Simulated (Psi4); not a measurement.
**Si2H2OF2 (SMILES F[Si]1(F)O[SiH2]1) at wB97X-V/def2-SVP**

Aim: the vertical singlet–triplet gap of Si2H2OF2 at wB97X-V/def2-SVP, from 2 runs. 

The calculation is run with Psi4 1.11.

**1. The system as given**

The species is Si2H2OF2 (7 atoms), meant as a singlet with charge 0. SMILES: `F[Si]1(F)O[SiH2]1`. The shape is that of a PBE0-D4/def2-TZVP optimisation.

Bond lengths: F1–Si2 1.578 Å, Si2–F3 1.578 Å, Si2–O4 1.648 Å, Si2–Si5 2.174 Å, O4–Si5 1.718 Å, Si5–H6 1.482 Å, Si5–H7 1.482 Å. Some angles: F1–Si2–F3 105.1°, F1–Si2–O4 114.7°, F1–Si2–Si5 127.3°, F3–Si2–O4 114.7°, F3–Si2–Si5 127.3°, O4–Si2–Si5 51.2°, Si2–O4–Si5 80.4°, Si2–Si5–O4 48.4°, Si2–Si5–H6 124.7°, Si2–Si5–H7 124.7°.

**2. A single-point energy at wB97X-V/def2-SVP**

Input file input.json:

```json
{
  "schema_name": "qcschema_input",
  "schema_version": 1,
  "molecule": {
    "schema_name": "qcschema_molecule",
    "schema_version": 2,
    "symbols": ["F", "Si", "F", "O", "Si", "H", "H"],
    "geometry": [0.80162182, -3.04642749, 3.20081811, 0.07162062, -1.938859, 0.52931229, -0.36698481, -4.32369337, -1.20772397, 2.08531278, 0.14720967, -0.60868078, -0.57598852, 2.00046408, -0.43992824, -0.3822916, 4.13623254, 1.36060281, -1.51707213, 2.8965722, -2.92057173],
    "molecular_charge": 0,
    "molecular_multiplicity": 1,
    "fix_symmetry": "c1"
  },
  "driver": "energy",
  "model": {
    "method": "wb97x-v",
    "basis": "def2-SVP"
  },
  "keywords": {
    "puream": true,
    "e_convergence": 1e-09,
    "d_convergence": 1e-08,
    "scf_type": "pk",
    "dft_radial_points": 99,
    "dft_spherical_points": 590
  }
}
```

Started as:

```bash
$ psi4 --qcschema input.json -n 1 --memory 2200MB
```

stdout:

```text
[...]
  Running in c1 symmetry.
[...]
  Nuclear repulsion =  309.676526495094549
[...]
  Multiplicity = 1
[...]
  Nalpha       = 28
  Nbeta        = 28
[...]
    Number of basis functions: 88
[...]
   @RKS iter   1:  -854.46031736400892   -4.32492e-01   7.83255e-03 DIIS/ADIIS
[...]
   @RKS iter  12:  -854.64358496572913    1.13687e-13   6.54109e-09 DIIS
[...]
    Orbital Energies [Eh]
    ---------------------
    Doubly Occupied:
       1A    -66.234435     2A    -66.180844     3A    -24.777114
       4A    -24.777101     5A    -19.233565     6A     -5.486566
       7A     -5.441455     8A     -3.841775     9A     -3.841122
      10A     -3.838887    11A     -3.797219    12A     -3.794021
      13A     -3.792949    14A     -1.329462    15A     -1.306032
      16A     -1.129371    17A     -0.688178    18A     -0.673282
      19A     -0.621699    20A     -0.602594    21A     -0.588464
      22A     -0.557982    23A     -0.549682    24A     -0.545884
      25A     -0.514974    26A     -0.510002    27A     -0.437400
      28A     -0.363676
[...]
  @RKS Final Energy:  -854.64358496572913
   => Energetics <=
    Nuclear Repulsion Energy =            309.6765264950945493
    One-Electron Energy =               -1801.7477491975801058
    Two-Electron Energy =                 690.3265837598667076
    DFT Exchange-Correlation Energy =     -53.1294725757713024
    Empirical Dispersion Energy =           0.0000000000000000
    VV10 Nonlocal Energy =                  0.2305265526609387
    Total Energy =                       -854.6435849657291328
[...]
 Multipole Moments:
 ------------------------------------------------------------------------------------
     Multipole            Electronic (a.u.)      Nuclear  (a.u.)        Total (a.u.)
 ------------------------------------------------------------------------------------
 L = 1.  Multiply by 2.5417464519 to convert [e a0] to [Debye]
 Dipole X            :          0.5234622           -1.1641693           -0.6407071
 Dipole Y            :         -6.4991117            7.1914608            0.6923490
 Dipole Z            :          1.7437461           -1.7743852           -0.0306391
 Magnitude           :                                                    0.9438175
[...]
```

The result, in JSON:

```text
{
 "driver": "energy",
 "model": {
  "method": "wb97x-v",
  "basis": "def2-SVP"
 },
 "success": true,
 "return_result": -854.6435849657291,
 "properties": {
  "calcinfo_nbasis": 88,
  "calcinfo_nmo": 88,
  "calcinfo_nalpha": 28,
  "calcinfo_nbeta": 28,
  "calcinfo_natom": 7,
  "nuclear_repulsion_energy": 309.67652649509455,
  "return_energy": -854.6435849657291,
  "scf_one_electron_energy": -1801.74774919758,
  "scf_two_electron_energy": 690.3265837598667,
  "scf_vv10_energy": 0.23052655266093872,
  "scf_xc_energy": -53.1294725757713,
  "scf_dipole_moment": [-0.640707145961326, 0.6923490086711288, -0.030639121072437048],
  "scf_total_energy": -854.6435849657291,
  "scf_iterations": 12
 }
}
```

It took 76 s on 1 thread of Intel Xeon 6975P-C (Granite Rapids), shared host; peak memory 1.1 GiB.

**3. The triplet, same level**

Input file run_ase.py:

```python
import numpy as np
from ase.calculators.psi4 import Psi4
from ase import Atoms

mol = Atoms(['F', 'Si', 'F', 'O', 'Si', 'H', 'H'], positions=[
    [0.424200, -1.612100, 1.693800],
    [0.037900, -1.026000, 0.280100],
    [-0.194200, -2.288000, -0.639100],
    [1.103500, 0.077900, -0.322100],
    [-0.304800, 1.058600, -0.232800],
    [-0.202300, 2.188800, 0.720000],
    [-0.802800, 1.532800, -1.545500],
])
calc = Psi4(atoms=mol, method='wb97x-v', basis='def2-SVP', memory='2200MB', num_threads=1, charge=0, multiplicity=3, label='calc', reference='uks')
calc.psi4.set_options({'puream': True, 'e_convergence': 1e-09, 'd_convergence': 1e-08, 'scf_type': 'pk', 'dft_radial_points': 99, 'dft_spherical_points': 590, 'maxiter': 100})
mol.calc = calc

print(f'energy: {mol.get_potential_energy():.6f} eV')
```

Started as:

```bash
$ python run_ase.py
```

calc.dat:

```text
[...]
  Running in c1 symmetry.
[...]
  Nuclear repulsion =  309.676526440965517
[...]
  Multiplicity = 3
[...]
  Nalpha       = 29
  Nbeta        = 27
[...]
    Number of basis functions: 88
[...]
   @UKS iter   1:  -854.30649443738253   -2.78669e-01   7.29714e-03 DIIS/ADIIS
[...]
   @UKS iter  17:  -854.48447624111270    2.27374e-13   2.71583e-09 DIIS
[...]
   @S^2 Observed:                2.004755688E+00
[...]
    Orbital Energies [Eh]
    ---------------------
    Alpha Occupied:
       1A    -66.243663     2A    -66.173393     3A    -24.783780
       4A    -24.783760     5A    -19.302658     6A     -5.501380
       7A     -5.437928     8A     -3.856085     9A     -3.854731
      10A     -3.854115    11A     -3.794405    12A     -3.791424
      13A     -3.788234    14A     -1.338533    15A     -1.314989
      16A     -1.192765    17A     -0.721103    18A     -0.697463
      19A     -0.635538    20A     -0.631427    21A     -0.600047
      22A     -0.582511    23A     -0.572162    24A     -0.558225
      25A     -0.547963    26A     -0.531046    27A     -0.454246
      28A     -0.433143    29A     -0.207441
    Alpha Virtual:
[...]
  @UKS Final Energy:  -854.48447624111270
   => Energetics <=
    Nuclear Repulsion Energy =            309.6765264409655174
    One-Electron Energy =               -1800.8720617935159680
    Two-Electron Energy =                 689.5990917690631932
    DFT Exchange-Correlation Energy =     -53.1183667813962970
    Empirical Dispersion Energy =           0.0000000000000000
    VV10 Nonlocal Energy =                  0.2303341237707778
    Total Energy =                       -854.4844762411127022
  UHF NO Occupations:
  HONO-2 :   27  A 1.9985454
  HONO-1 :   28  A 1.0000000
[...]
 Multipole Moments:
 ------------------------------------------------------------------------------------
     Multipole            Electronic (a.u.)      Nuclear  (a.u.)        Total (a.u.)
 ------------------------------------------------------------------------------------
 L = 1.  Multiply by 2.5417464519 to convert [e a0] to [Debye]
 Dipole X            :          0.9612454           -1.1641693           -0.2029239
 Dipole Y            :         -6.8655769            7.1914608            0.3258838
 Dipole Z            :          1.7338763           -1.7743852           -0.0405089
 Magnitude           :                                                    0.3860303
[...]
```

The script printed:

```text
energy: -23251.706935 eV
```

It took 92 s on 1 thread of Intel Xeon 6975P-C (Granite Rapids), shared host; peak memory 1.1 GiB.

**4. Outcome**

Level: wB97X-V/def2-SVP.

| quantity | value |
| --- | --- |
| singlet: total energy | -854.64358 Eh |
| singlet: dipole moment | 2.40 D |
| singlet: HOMO energy | -9.90 eV |
| singlet: LUMO energy | 0.88 eV |
| singlet: HOMO–LUMO gap | 10.78 eV |
| triplet: total energy | -854.48448 Eh |
| triplet: dipole moment | 0.98 D |
| triplet: HOMO energy (highest over α and β) | -5.64 eV |
| triplet: LUMO energy (lowest over α and β) | -3.46 eV |
| triplet: ⟨S²⟩ | 2.005 |
| vertical energy of the triplet above the singlet | 4.330 eV |

At this shape the triplet lies 4.33 eV (100 kcal/mol) above the singlet.
